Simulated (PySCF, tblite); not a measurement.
# C4H4BrGaS: geometry, infrared bands and NMR shifts

Wanted: the infrared bands and NMR shifts of C4H4BrGaS (`[Br][GaH][c]1cccs1`), by calculation.

Computed with tblite 0.8.0 and PySCF 2.14.0, with density-fitted response routines of our own, on a single molecule in the gas phase. Atoms are numbered from 0 throughout.

## (1) Starting geometry

11 atoms, charge 0, multiplicity 1; geometry from: force field or distance geometry start.

Bonds of the start (Å): Br0–Ga1 2.67, Ga1–C2 2.16, C2–C3 1.38, C3–C4 1.35, C4–C5 1.37, C5–S6 1.83, S6–C2 1.77, Ga1–H7 1.70, C3–H8 1.10, C4–H9 1.10, C5–H10 1.06.

## (2) Relaxing the molecule with GFN2-xTB

What the job is given:

```
{"job": {"kind": "relax", "xc": "GFN2-xTB", "basis": "xTB"}, "charge": 0, "multiplicity": 1}
Br     3.894700     0.742100    -1.409100
Ga     2.444000    -0.895500     0.123400
C      0.300800    -0.629800     0.158200
C     -0.219200     0.572300    -0.287100
C     -1.566100     0.669600    -0.232600
C     -2.232400    -0.430900     0.225800
S     -1.003600    -1.713100     0.652700
H      3.309500    -0.604800     1.556400
H      0.445000     1.373300    -0.632800
H     -2.110100     1.572500    -0.554800
H     -3.257300    -0.653000     0.373900
```

Started as:

```
$ OMP_NUM_THREADS=1 python probes_run.py task.json out
```

The driver reads the jobs from task.json and runs them one after another.

**Question.** This job is followed by: GFN2-xTB harmonic vibrations, gas phase; GIAO PBE0/pcSseg-1 NMR shielding, non-relativistic, gas phase. What will the session give for the following? strongest single infrared mode (GFN2-xTB); zero-point energy (GFN2-xTB); 13C shifts against TMS (PBE0/pcSseg-1); 1H shifts against TMS (PBE0/pcSseg-1); 79Br shifts against HBr (PBE0/pcSseg-1); 33S shifts against CS2 (PBE0/pcSseg-1); shieldings of Ga (PBE0/pcSseg-1).

As calculated:

| quantity | value |
| --- | --- |
| strongest single infrared mode (GFN2-xTB) | 1634 cm⁻¹, 397 km/mol |
| zero-point energy (GFN2-xTB) | 38.1 kcal/mol |
| 13C shifts against TMS (PBE0/pcSseg-1) | 153.5, 143.7, 143.5, 132.1 ppm |
| 1H shifts against TMS (PBE0/pcSseg-1) | 8.05, 7.72, 7.54, 6.69 ppm |
| 79Br shifts against HBr (PBE0/pcSseg-1) | 83 ppm |
| 33S shifts against CS2 (PBE0/pcSseg-1) | 263 ppm |
| shieldings of Ga (PBE0/pcSseg-1) | Ga1 1268.1 ppm |

**Reading.** The optimisation took 76 steps and gained 1.297 eV; among the close pairs (by a distance rule), Br0–Ga1 changed most, from 2.671 to 2.275 Å. No mode is imaginary among the 27: a minimum at this level. The strongest single mode, at 1634 cm⁻¹, moves mainly H7. GFN2-xTB is a fitted tight-binding method: band positions and strengths are rough. Its intensities can rank the bands wrongly. At PBE0/pcSseg-1: Shielding is most anisotropic at Br0 (span 905 ppm, paramagnetic term -587 ppm). NICS(1)zz of -29 ppm above the planar ring from C2 marks a diatropic (aromatic) ring current. Spin-orbit coupling is left out, which matters for shieldings and couplings at and beside the heavy atoms.

Wall-clock with 11 atoms in the input: PBE0/pcSseg-1 NMR shielding in PySCF, 18 s, on one thread of AMD EPYC 9B45. The hosts were shared with other jobs, which can slow a run.
